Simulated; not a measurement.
# OH on a two-dimensional sheet of AlN of the honeycomb type: a line through a two-coordinate scan, part 2 of 3

Aim: follow the energy of OH on a two-dimensional sheet of AlN of the honeycomb type (8 atoms of substrate and one adsorbate in a 2 × 2 cell) along one coordinate, tilt of the O9-H10 axis from the surface normal, with the other held at height of O9 above the plane of Al1 = 1.78 Å.

DFT PBE+D3(BJ), scalar-relativistic, plane waves, PAW. The steps go on from the part before.

### Step 5. The run at (45°, 1.78 Å)

Input file input.yaml:

```yaml
crystal:
  lattice:
    - [6.242170092, 0.0, 0.0]
    - [-3.121085046, 5.4058778744, 0.0]
    - [0.0, 0.0, 18.0]
  atoms:
    - { symbol: Al, position: [0.1666666667, 0.3333333333, 0.2222222222] }
    - { symbol: Al, position: [0.1666666667, 0.8333333333, 0.2222222222] }
    - { symbol: Al, position: [0.6666666667, 0.3333333333, 0.2222222222] }
    - { symbol: Al, position: [0.6666666667, 0.8333333333, 0.2222222222] }
    - { symbol: "N", position: [0.3333333333, 0.1666666667, 0.2222222222] }
    - { symbol: "N", position: [0.3333333333, 0.6666666667, 0.2222222222] }
    - { symbol: "N", position: [0.8333333333, 0.1666666667, 0.2222222222] }
    - { symbol: "N", position: [0.8333333333, 0.6666666667, 0.2222222222] }
    - { symbol: O, position: [0.75, 0.75, 0.3211111111], spin: 1.0 }
    - { symbol: H, position: [0.8632789993, 0.75, 0.3603948212] }
basis:
  ecutwfc: 420
kpoints:
  mp_grid: { grid: [6, 6, 1] }
hamiltonian:
  xc: pbe
  pseudopotentials: { kind: paw, paw: { folder: soft_1 } }
  dispersion: d3bj
scf:
  occupations: { method: gaussian, width: 0.05 }
output:
  forces: true
  eigenvalues: true
  populations: true
magnetization:
  spin_polarized: true
efield:
  axis: 3
  dipole_correction: true
  ramp_width: 0.04
```

Launch:

```bash
dft run input.yaml --threads 1 --pin off --max-ram 3072MiB --backend cpu --events-out ev --progress --plain --runs-dir out
```

Output:

```text
Warning: RAYON_NUM_THREADS=1 ignored (pool sized by the plan → 1); use --threads N
Engine: dft, aarch64-unknown-linux-gnu
Pseudopotentials: kind: paw
Pseudopotential: Al, paw, valence charge 3, recommended cutoff 420 eV (normal), <dir>
Pseudopotential: N, paw, valence charge 5, recommended cutoff 420 eV (normal), <dir>
Pseudopotential: O, paw, valence charge 6, recommended cutoff 420 eV (normal), <dir>
Pseudopotential: H, paw, valence charge 1, recommended cutoff 420 eV (normal), <dir>
Functional definition: PBE
  parameter kappa = 0.804
  parameter beta = 0.06672455060314922
  exchange = pbe_x(kappa = kappa, mu = beta*pi^2/3)
  correlation = pbe_c(beta = beta)
Crystal: 10 atoms, lattice volume = 607.399 Å³
Basis set: ecut = 420 eV, 11905 PW (Γ), exchange–correlation on 90×90×250 points (8 copies of the dense FFT grid, shifted against one another)
Bands: 30, of which v1, the nominal top of the filled ones, is band 20 counted from 1 (19 counted from 0)
Symmetry: 1 space group operations
k-points: 20 of 36 (time reversal used)
Non-local potential: Al, projectors of the file, l = 0: 2, l = 1: 2, l = 2: 1
Non-local potential: N, projectors of the file, l = 0: 2, l = 1: 2, l = 2: 1
Non-local potential: O, projectors of the file, l = 0: 2, l = 1: 2, l = 2: 1
Non-local potential: H, projectors of the file, l = 0: 2, l = 1: 1
PAW form: soft (Blöchl's): semilocal exchange-correlation on the pseudo side does not see the compensation charge
PAW one-centre angular grid: Al, 110 points (default); XC on 64 Gauss nodes
PAW one-centre angular grid: N, 110 points (default); XC on 64 Gauss nodes
PAW one-centre angular grid: O, 110 points (default); XC on 64 Gauss nodes
PAW one-centre angular grid: H, 110 points (default); XC on 64 Gauss nodes
Initial density: superposition of atomic densities (neutral atoms: chi_scale 0, normalization atom)
Starting moments: Σ|m| = 1 μB on 1 of 10 sites
Initial wavefunctions: pseudopotential atomic-orbital guess
Functional: x = pbe(κ = 0.804, μ = 0.2195149727645171), c = pbe(β = 0.06672455060314922)
SCF iter   1: F=—  HF=-4290.229731 eV  |F-HF|=—  |Δ(HF+E_count)|=         —  Δρ=4.07e-2 (↑4.07e-2 ↓4.05e-2)  dr2=5.16e1  dr2_m=4.40e-1  M=1.000 μB ∫|m|=1.074 μB  β_m=0.30  ethr=3.10e-3  p=0.000 e·Å  D=2.86e-7 V/Å  ΔV_dip=-0.00 eV  dr2_dipole=3.47e-4  V_vac-E_F(+/−)=9.61/9.61 eV  ⟨swp⟩=8.8  Hψ=7235  notcnv=0  defer=18
efield: sawtooth ramp at fractional position 0.7713 (placed from the atoms, in the widest stretch of the axis that holds none; the zero of the levels goes with the place), width 0.0400; the density the first Hamiltonian is built on has a dipole p = 0.000 e·Å; the dipole correction subtracts the counter field D = 2.86e-7 V/Å, which shifts the + side's vacuum level by -0.00 eV against the − side's; the planar-averaged density in the ramp window peaks in size at 2.2e-6 e/Å³
preconditioner: auto → Resta (q_TF=auto, 1.726 Å⁻¹)  ε∞=1.5  [insulator: Δε(μ)=0.794 eV  Ē_g=13.437 eV  σ=0.050 eV  W_gap=1.00  n_scr=50 (ndim 8)  ℏωp=9.2 eV  f_vac=0.671  D(μ)=0.00/eV (n_scr^D=0)  ε∞_Penn≈1.5  vacuum switching on, ρ_ref=1.3e-2 e/Å³]
spin=Collinear: Resta preconditioning applied to the charge; magnetization (m = ρ↑ − ρ↓) channel mixes plain (no charge-response kernel on spin).
SCF iter   2: F=—  HF=-4276.153602 eV  |F-HF|=—  |Δ(HF+E_count)|=    1.41e1  Δρ=1.59e-2 (↑1.28e-2 ↓1.59e-2)  dr2=4.96e0  dr2_m=2.70e-1  M=1.000 μB ∫|m|=1.075 μB  β_m=0.30  ethr=3.10e-3  p=0.014 e·Å  D=4.21e-3 V/Å  ΔV_dip=-0.08 eV  dr2_dipole=4.14e-3  V_vac-E_F(+/−)=6.34/6.42 eV  ⟨swp⟩=3.9  Hψ=3569  notcnv=0  defer=112  κ⁻¹=1.0e0(r=1)
SCF iter   3: F=—  HF=-4275.041057 eV  |F-HF|=—  |Δ(HF+E_count)|=    1.11e0  Δρ=9.85e-3 (↑9.34e-3 ↓9.85e-3)  dr2=9.80e-1  dr2_m=1.19e-1  M=1.000 μB ∫|m|=1.074 μB  β_m=0.30  ethr=3.10e-3  p=-0.032 e·Å  D=-9.49e-3 V/Å  ΔV_dip=0.17 eV  dr2_dipole=1.50e-3  V_vac-E_F(+/−)=4.99/4.82 eV  ⟨swp⟩=3.7  Hψ=2892  notcnv=0  defer=108  κ⁻¹=2.4e-2(r=2)
SCF iter   4: F=—  HF=-4274.886524 eV  |F-HF|=—  |Δ(HF+E_count)|=   1.55e-1  Δρ=6.52e-3 (↑5.09e-3 ↓6.52e-3)  dr2=3.06e-1  dr2_m=8.15e-2  M=1.000 μB ∫|m|=1.074 μB  β_m=0.30  ethr=2.51e-3  p=-0.001 e·Å  D=-2.13e-4 V/Å  ΔV_dip=0.00 eV  dr2_dipole=1.04e-3  V_vac-E_F(+/−)=4.56/4.55 eV  ⟨swp⟩=3.4  Hψ=1457  notcnv=0  defer=108  κ⁻¹=9.6e-3(r=3)
SCF iter   5: F=—  HF=-4274.853946 eV  |F-HF|=—  |Δ(HF+E_count)|=   3.26e-2  Δρ=2.93e-3 (↑2.93e-3 ↓2.82e-3)  dr2=1.01e-2  dr2_m=4.35e-2  M=1.000 μB ∫|m|=1.074 μB  β_m=0.30  ethr=7.84e-4  p=-0.015 e·Å  D=-4.61e-3 V/Å  ΔV_dip=0.08 eV  dr2_dipole=1.40e-4  V_vac-E_F(+/−)=4.20/4.11 eV  ⟨swp⟩=5.1  Hψ=2762  notcnv=0  defer=117  κ⁻¹=4.0e-4(r=4)
SCF iter   6: F=—  HF=-4274.869244 eV  |F-HF|=—  |Δ(HF+E_count)|=   1.53e-2  Δρ=2.20e-3 (↑2.20e-3 ↓2.07e-3)  dr2=1.98e-3  dr2_m=2.47e-2  M=1.000 μB ∫|m|=1.074 μB  β_m=1.20  ethr=2.59e-5  p=-0.025 e·Å  D=-7.31e-3 V/Å  ΔV_dip=0.13 eV  dr2_dipole=5.45e-6  V_vac-E_F(+/−)=4.16/4.03 eV  ⟨swp⟩=2.5  Hψ=1924  notcnv=0  defer=116
Mixer restart at iter 6: flushing history
spin-set hold released at iteration 6 (site moments contracting): the magnetisation degrees of freedom join the quasi-Newton model from the next iteration; the mixer history was flushed
SCF iter   7: F=—  HF=-4274.882989 eV  |F-HF|=—  |Δ(HF+E_count)|=   1.37e-2  Δρ=5.28e-4 (↑2.68e-4 ↓5.28e-4)  dr2=3.05e-3  dr2_m=3.30e-4  M=1.000 μB ∫|m|=1.081 μB  β_m=0.31  ethr=5.07e-6  p=-0.026 e·Å  D=-7.74e-3 V/Å  ΔV_dip=0.14 eV  dr2_dipole=1.25e-4  V_vac-E_F(+/−)=4.17/4.03 eV  ⟨swp⟩=2.7  Hψ=2225  notcnv=0  defer=116
density mixer auto → msr1: gapped (density of states about μ 0.16 of a free-electron gas's, 50 screened modes)
SCF iter   8: F=—  HF=-4274.884847 eV  |F-HF|=—  |Δ(HF+E_count)|=   1.86e-3  Δρ=2.68e-4 (↑2.68e-4 ↓2.17e-4)  dr2=6.65e-4  dr2_m=8.69e-5  M=1.000 μB ∫|m|=1.079 μB  β_m=0.42  ethr=5.07e-6  p=-0.033 e·Å  D=-9.72e-3 V/Å  ΔV_dip=0.17 eV  dr2_dipole=6.50e-7  V_vac-E_F(+/−)=4.18/4.01 eV  ⟨swp⟩=2.0  Hψ=1760  notcnv=0  defer=116
SCF iter   9: F=—  HF=-4274.886349 eV  |F-HF|=—  |Δ(HF+E_count)|=   1.50e-3  Δρ=2.22e-4 (↑1.07e-4 ↓2.22e-4)  dr2=4.43e-4  dr2_m=7.13e-5  M=1.000 μB ∫|m|=1.078 μB  β_m=0.51  ethr=1.71e-6  p=-0.032 e·Å  D=-9.50e-3 V/Å  ΔV_dip=0.17 eV  dr2_dipole=1.29e-5  V_vac-E_F(+/−)=4.19/4.02 eV  ⟨swp⟩=2.0  Hψ=1864  notcnv=0  defer=116
SCF iter  10: F=—  HF=-4274.887116 eV  |F-HF|=—  |Δ(HF+E_count)|=   7.67e-4  Δρ=4.62e-5 (↑4.62e-5 ↓4.43e-5)  dr2=4.97e-6  dr2_m=1.01e-5  M=1.000 μB ∫|m|=1.076 μB  β_m=0.66  ethr=1.14e-6  p=-0.034 e·Å  D=-1.02e-2 V/Å  ΔV_dip=0.18 eV  dr2_dipole=9.92e-8  V_vac-E_F(+/−)=4.20/4.01 eV  ⟨swp⟩=2.2  Hψ=1923  notcnv=0  defer=116
SCF iter  11: F=—  HF=-4274.887015 eV  |F-HF|=—  |Δ(HF+E_count)|=   1.01e-4  Δρ=2.33e-5 (↑1.43e-5 ↓2.33e-5)  dr2=3.42e-6  dr2_m=1.53e-6  M=1.000 μB ∫|m|=1.076 μB  β_m=0.67  ethr=1.28e-8  p=-0.035 e·Å  D=-1.04e-2 V/Å  ΔV_dip=0.19 eV  dr2_dipole=2.69e-7  V_vac-E_F(+/−)=4.20/4.01 eV  ⟨swp⟩=3.3  Hψ=2473  notcnv=0  defer=116
SCF iter  12: F=—  HF=-4274.887016 eV  |F-HF|=—  |Δ(HF+E_count)|=   4.82e-7  Δρ=7.68e-6 (↑6.32e-6 ↓7.68e-6)  dr2=5.86e-7  dr2_m=1.85e-7  M=1.000 μB ∫|m|=1.076 μB  β_m=0.65  ethr=8.78e-9  p=-0.035 e·Å  D=-1.03e-2 V/Å  ΔV_dip=0.19 eV  dr2_dipole=3.12e-8  V_vac-E_F(+/−)=4.19/4.01 eV  ⟨swp⟩=2.0  Hψ=1778  notcnv=0  defer=116
SCF iter  13: F=—  HF=-4274.887016 eV  |F-HF|=—  |Δ(HF+E_count)|=   6.83e-8  Δρ=3.87e-6 (↑3.87e-6 ↓2.82e-6)  dr2=2.06e-7  dr2_m=1.95e-8  M=1.000 μB ∫|m|=1.076 μB  β_m=0.57  ethr=1.50e-9  p=-0.035 e·Å  D=-1.03e-2 V/Å  ΔV_dip=0.19 eV  dr2_dipole=1.12e-9  V_vac-E_F(+/−)=4.19/4.01 eV  ⟨swp⟩=2.0  Hψ=1844  notcnv=0  defer=116
iter 14 did not close the SCF: its close was put off for a magnetic moment that had not settled (scf_convergence_deferred on its scf_iter line)
SCF iter  14: F=-4274.887016 eV  HF=-4274.887016 eV  |F-HF|=2.28e-9  |Δ(HF+E_count)|=   3.23e-8  Δρ=9.63e-7 (↑9.36e-7 ↓9.63e-7)  dr2=3.61e-9  dr2_m=4.27e-9  M=1.000 μB ∫|m|=1.076 μB  β_m=0.65  ethr=2.56e-10  p=-0.035 e·Å  D=-1.03e-2 V/Å  ΔV_dip=0.19 eV  dr2_dipole=5.67e-11  V_vac-E_F(+/−)=4.19/4.01 eV  ⟨swp⟩=20.3  Hψ=8418  notcnv=0
SCF iter  15: F=-4274.887016 eV  HF=-4274.887016 eV  |F-HF|=1.32e-9  |Δ(HF+E_count)|=   4.74e-9  Δρ=4.05e-7 (↑3.34e-7 ↓4.05e-7)  dr2=2.02e-9  dr2_m=3.33e-10  M=1.000 μB ∫|m|=1.076 μB  ethr=9.26e-12  p=-0.035 e·Å  D=-1.03e-2 V/Å  ΔV_dip=0.19 eV  dr2_dipole=5.10e-13  V_vac-E_F(+/−)=4.19/4.01 eV  ⟨swp⟩=3.0  Hψ=4055  notcnv=0
SCF 1 converged in 15 iterations: F = -4274.887016 eV  dr2 = 2.02e-9
SCF converged after 15 iterations
Magnetization: 1.0000 μB (20.0000 up, 19.0000 down)
Absolute magnetization: 1.0768 μB (∫|ρ↑−ρ↓|, with the PAW one-centre terms)
Spin contamination: 0.0030 ħ² per cell (⟨S²⟩ above its minimum at these occupations)
Per-site moments (μB) at R_I (Å): [(0.00018502856409113367, 0.7433082074342695), (0.0014525068453520103, 0.7433082074342697), (0.0015657192326185459, 0.7433082074342697), (-0.0006996293237582146, 0.74330820743427), (0.004142411230799421, 0.7433082074342695), (0.010290209440905966, 0.7433082074342697), (0.011095017394758247, 0.7433082074342697), (0.30799417359418874, 0.74330820743427), (0.18826457320913642, 0.41250000026515404), (-0.001474372461365498, 0.41250000026515404)]
Free energy (F): -4274.887016 eV
Harris-Foulkes:  -4274.887016 eV  (|F-HF|=1.32e-9)
Internal energy: -4274.887016 eV  (E = F + TS)
E sigma→0 (E₀):  -4274.887016 eV
Fermi energy:    -2.250460 eV
Dipole field:    D = -0.010316 V/Å  (p = -0.034626 e·Å, saw-weighted, corrected)
Work function:   Φ+ = 4.1948 eV   Φ− = 4.0091 eV
Levels:          The Fermi level and band energies are counted from a zero that moves with the ramp; work functions are not
--- Per-component energies (eV) ---
  E_band       = -343.331488
  E_kinetic    = 795.103988
  E_local      = -10268.258333  (includes V_loc(G=0)·N_el)
  E_nonlocal   = 234.709090
  E_hartree    = 4778.128854
  E_xc         = -469.293188
  E_vxc        = -520.303912  (∫ρ·V_xc dr)
  E_paw        = -2554.849515  (= ΣΔE_a)
  E_vpaw       = -140.478631  (= ΣTr[D̂ρ^β])
  E_aug_tail   = 0.003293  (compensation charges beyond the density's cutoff)
  E_efield     = 0.000179  (sawtooth field / dipole correction)
  E_vefield    = -0.364109  (∫n·V_field dr)
  E_ewald      = 3210.438144
  E_disp       = -0.869528  (pairwise vdW)
  E_smearing   = -0.000000  (= −TS)
  E_closure    = 0.000000  (closes the sum)
  Σ components = -4274.887016   (vs F -4274.887016, Δ=0.00e0)
--- Forces (eV/Å), atoms counted from 1 ---
  atom   1  Al    -0.17222769     0.05799139     0.08805601
  atom   2  Al     0.87218980     0.37759034    -0.10760194
  atom   3  Al     0.13445472    -0.90929414     0.11109326
  atom   4  Al    -0.44323001     0.49612887     1.91874344
  atom   5  N     -0.01363230    -0.03035483    -0.08079957
  atom   6  N     -0.40261061    -0.07247762    -0.41447275
  atom   7  N     -0.17749848     0.49839343    -0.52645991
  atom   8  N      1.29344555    -0.70120356    -2.38981499
  atom   9  O     -0.23293084     0.10248834     2.46305659
  atom  10  H     -0.85796291     0.18074119    -1.06178340
  max |Σ_I F_I| component: 1.67e-5 eV/Å
--- Band table (eV; the first three rows and the last of 40) ---
  k-point 0 ↑: bands = ["-21.9591", "-17.4814", "-16.3696", "-15.7771", "-15.6718", "-10.1925", "-8.7238", "-8.2618", "-7.8404", "-6.9492", "-5.4722", "-5.4282", "-5.0683", "-4.9433", "-4.7053", "-4.2995", "-4.2534", "-3.7190", "-3.5717", "-2.8415", "-0.5066", "1.1710", "1.7163", "1.8877", "1.9422", "2.1580", "2.5474", "2.6550", "2.7077", "2.9159"]
  k-point 1 ↑: bands = ["-21.9586", "-17.4299", "-16.3949", "-15.8176", "-15.7130", "-10.1559", "-8.5352", "-8.1007", "-7.7394", "-6.9517", "-5.7078", "-5.4410", "-5.1271", "-5.0344", "-4.7337", "-4.5703", "-4.3430", "-3.8196", "-3.5922", "-2.8605", "-0.2582", "1.2689", "1.8705", "1.9969", "2.0421", "2.2461", "2.4725", "2.8492", "2.9423", "3.0233"]
  k-point 2 ↑: bands = ["-21.9576", "-17.3040", "-16.4725", "-15.9381", "-15.7481", "-10.0852", "-8.0624", "-7.7176", "-7.4139", "-6.9642", "-6.2171", "-5.7732", "-5.4572", "-5.2273", "-5.0012", "-4.5260", "-4.4686", "-4.0546", "-3.6366", "-2.8964", "0.3178", "1.5015", "1.8018", "2.2038", "2.2859", "2.3477", "2.5947", "3.2151", "3.3348", "3.3881"]
  k-point 19 ↓: bands = ["-21.2743", "-16.7957", "-16.4370", "-16.0029", "-15.6827", "-9.6414", "-8.0024", "-7.4707", "-6.5842", "-6.3865", "-6.1470", "-6.0417", "-5.9481", "-5.1264", "-4.6436", "-4.4796", "-4.3575", "-4.3235", "-3.4338", "-1.6593", "1.0171", "1.2608", "1.9017", "2.3424", "2.4491", "2.8096", "3.0312", "3.1713", "3.3815", "3.5233"]
--- Löwdin populations: 10 sites ---
  site symbol       q [e]    m [muB]
     0     Al      1.8280     0.0007
     1     Al      1.8298     0.0143
     2     Al      1.8199     0.0153
     3     Al      1.7968    -0.0048
     4      N      6.0813     0.0079
     5      N      6.0780     0.0164
     6      N      6.0777     0.0177
     7      N      5.8973     0.4580
     8      O      6.6083     0.4717
     9      H      0.5992    -0.0067
  spilling = 0.009835 (of n_electrons = 39.000000)
```

Wall time 1.9 min (1 thread of Arm Neoverse V2, shared host); peak memory 1 GiB.

Read from this run: gap on the mesh 1.18 eV; ionisation potential 4.79 eV (top face), 4.60 eV (bottom face); electron affinity 3.60 eV (top face), 3.42 eV (bottom face); dipole along +c -0.035 e·Å per cell.

### Step 6. The run at (60°, 1.78 Å)

input.yaml, as its differences from that of step 5:

```diff
@@ -15,3 +15,3 @@
     - { symbol: O, position: [0.75, 0.75, 0.3211111111], spin: 1.0 }
-    - { symbol: H, position: [0.8632789993, 0.75, 0.3603948212] }
+    - { symbol: H, position: [0.8887378734, 0.75, 0.3488888889] }
 basis:
```

Launch:

```bash
dft run input.yaml --threads 1 --pin off --max-ram 3072MiB --backend cpu --events-out ev --progress --plain --runs-dir out
```

Output, cut to the lines that bear on the results:

```text
[...]
SCF converged after 15 iterations
Magnetization: 1.0000 μB (20.0000 up, 19.0000 down)
Absolute magnetization: 1.0789 μB (∫|ρ↑−ρ↓|, with the PAW one-centre terms)
Spin contamination: 0.0029 ħ² per cell (⟨S²⟩ above its minimum at these occupations)
[...]
Free energy (F): -4274.899314 eV
[...]
E sigma→0 (E₀):  -4274.899314 eV
Fermi energy:    -2.304938 eV
[...]
--- Löwdin populations: 10 sites ---
  site symbol       q [e]    m [muB]
     0     Al      1.8273     0.0003
     1     Al      1.8391     0.0189
     2     Al      1.8204     0.0165
     3     Al      1.7946    -0.0067
     4      N      6.0804     0.0083
     5      N      6.0779     0.0139
     6      N      6.0779     0.0164
     7      N      5.9031     0.4480
     8      O      6.5920     0.4868
     9      H      0.6044    -0.0109
  spilling = 0.009816 (of n_electrons = 39.000000)
```

It took 1.9 min on 1 thread of Arm Neoverse V2, shared host; peak memory 1 GiB.

This gives gap on the mesh 1.23 eV; ionisation potential 5.02 eV (top face), 4.58 eV (bottom face); electron affinity 3.79 eV (top face), 3.35 eV (bottom face); dipole along +c -0.083 e·Å per cell.

### Step 7. Grid point (75°, 1.78 Å)

input.yaml, as its differences from that of step 6:

```diff
@@ -15,3 +15,3 @@
     - { symbol: O, position: [0.75, 0.75, 0.3211111111], spin: 1.0 }
-    - { symbol: H, position: [0.8887378734, 0.75, 0.3488888889] }
+    - { symbol: H, position: [0.9047419907, 0.75, 0.335489947] }
 basis:
```

Launch:

```bash
dft run input.yaml --threads 1 --pin off --max-ram 3072MiB --backend cpu --events-out ev --progress --plain --runs-dir out
```

Output:

```text
[... 55 lines left out ...]
SCF 1 converged in 17 iterations: F = -4274.829572 eV  dr2 = 2.69e-10
SCF converged after 17 iterations
Magnetization: 1.0000 μB (20.0000 up, 19.0000 down)
Absolute magnetization: 1.0777 μB (∫|ρ↑−ρ↓|, with the PAW one-centre terms)
Spin contamination: 0.0029 ħ² per cell (⟨S²⟩ above its minimum at these occupations)
Per-site moments (μB) at R_I (Å): [(0.0001479678481091057, 0.7433082074342695), (0.0019875944360732054, 0.7433082074342697), (0.0014669491348811821, 0.7433082074342697), (-0.0006982168673536853, 0.74330820743427), (0.0046944152741564184, 0.7433082074342695), (0.00816426257814128, 0.7433082074342697), (0.010174810744644798, 0.7433082074342697), (0.2969184558987693, 0.74330820743427), (0.1971753431626647, 0.41250000013112154), (-0.0019540971463237254, 0.41250000013112154)]
Free energy (F): -4274.829572 eV
Harris-Foulkes:  -4274.829572 eV  (|F-HF|=1.36e-11)
Internal energy: -4274.829572 eV  (E = F + TS)
E sigma→0 (E₀):  -4274.829572 eV
Fermi energy:    -2.470855 eV
Dipole field:    D = -0.042003 V/Å  (p = -0.140992 e·Å, saw-weighted, corrected)
Work function:   Φ+ = 4.7569 eV   Φ− = 4.0008 eV
Levels:          The Fermi level and band energies are counted from a zero that moves with the ramp; work functions are not
--- Per-component energies (eV) ---
  E_band       = -352.447471
  E_kinetic    = 795.741129
  E_local      = -10320.391386  (includes V_loc(G=0)·N_el)
  E_nonlocal   = 234.718127
  E_hartree    = 4799.860524
  E_xc         = -469.590320
  E_vxc        = -520.701964  (∫ρ·V_xc dr)
  E_paw        = -2554.803065  (= ΣΔE_a)
  E_vpaw       = -140.408085  (= ΣTr[D̂ρ^β])
  E_aug_tail   = 0.003275  (compensation charges beyond the density's cutoff)
  E_efield     = 0.002961  (sawtooth field / dipole correction)
  E_vefield    = -1.129769  (∫n·V_field dr)
  E_ewald      = 3240.507186
  E_disp       = -0.878005  (pairwise vdW)
  E_smearing   = -0.000000  (= −TS)
  E_closure    = 0.000000  (closes the sum)
  Σ components = -4274.829572   (vs F -4274.829572, Δ=0.00e0)
--- Forces (eV/Å), atoms counted from 1 ---
  atom   1  Al    -0.20902167     0.04801966     0.11312216
  atom   2  Al     1.04066314     0.42816373    -0.40474128
  atom   3  Al     0.15797699    -0.93872020     0.10113598
  atom   4  Al    -0.39343214     0.50883271     1.90098576
  atom   5  N     -0.04125978    -0.06374082    -0.07648190
  atom   6  N     -0.43849998    -0.08031468    -0.38911867
  atom   7  N     -0.18647088     0.53741407    -0.56424855
  atom   8  N      1.27232626    -0.79247131    -2.66163562
  atom   9  O      0.33863257     0.10328536     1.89422067
  atom  10  H     -1.54091518     0.24953311     0.08678951
  max |Σ_I F_I| component: 2.81e-5 eV/Å
--- Band table (eV; the first three rows and the last of 40) ---
  k-point 0 ↑: bands = ["-22.2979", "-17.6549", "-16.5857", "-16.0180", "-15.8930", "-10.1509", "-8.9918", "-8.5034", "-8.1420", "-7.3811", "-5.7185", "-5.6696", "-5.2753", "-5.1532", "-4.9235", "-4.5345", "-4.4841", "-3.9528", "-3.7965", "-3.0925", "-0.7904", "1.0214", "1.5629", "1.7158", "1.8419", "1.9319", "2.2812", "2.4528", "2.7274", "2.9615"]
  k-point 1 ↑: bands = ["-22.2974", "-17.6017", "-16.6122", "-16.0609", "-15.9321", "-10.1098", "-8.7980", "-8.3437", "-8.0765", "-7.3494", "-5.9616", "-5.6891", "-5.3228", "-5.2770", "-4.9559", "-4.7769", "-4.5765", "-4.0548", "-3.8114", "-3.1080", "-0.5425", "1.1015", "1.6792", "1.8236", "1.9721", "2.0182", "2.2726", "2.7041", "2.8899", "3.0832"]
  k-point 2 ↑: bands = ["-22.2963", "-17.4694", "-16.6962", "-16.1785", "-15.9697", "-10.0289", "-8.3158", "-8.0081", "-7.8319", "-7.2341", "-6.4751", "-6.0225", "-5.7106", "-5.4390", "-5.2545", "-4.7127", "-4.6950", "-4.2794", "-3.8501", "-3.1399", "0.0206", "1.2201", "1.6149", "2.0034", "2.1087", "2.3683", "2.4804", "3.1391", "3.2390", "3.4927"]
  k-point 19 ↓: bands = ["-21.5886", "-16.9862", "-16.6616", "-16.2244", "-15.9092", "-9.6237", "-8.2442", "-7.6624", "-7.0247", "-6.5942", "-6.5051", "-6.3072", "-6.1142", "-5.3806", "-4.9345", "-4.7056", "-4.6105", "-4.5156", "-3.6568", "-1.7897", "0.6802", "1.0486", "1.6482", "2.1641", "2.2588", "2.6948", "3.0650", "3.1431", "3.1592", "3.6315"]
--- Löwdin populations: 10 sites ---
  site symbol       q [e]    m [muB]
     0     Al      1.8256     0.0000
     1     Al      1.8478     0.0220
     2     Al      1.8188     0.0156
     3     Al      1.7932    -0.0084
     4      N      6.0792     0.0090
     5      N      6.0766     0.0133
     6      N      6.0777     0.0161
     7      N      5.9079     0.4419
     8      O      6.5758     0.4950
     9      H      0.6144    -0.0123
  spilling = 0.009824 (of n_electrons = 39.000000)
```

Run time: 2.1 min. Hardware: 1 thread of Arm Neoverse V2, shared host; peak memory 1 GiB.

Read from this run: gap on the mesh 1.24 eV; ionisation potential 5.38 eV (top face), 4.62 eV (bottom face); electron affinity 4.14 eV (top face), 3.38 eV (bottom face); dipole along +c -0.141 e·Å per cell.

[end of part 2 of 3]
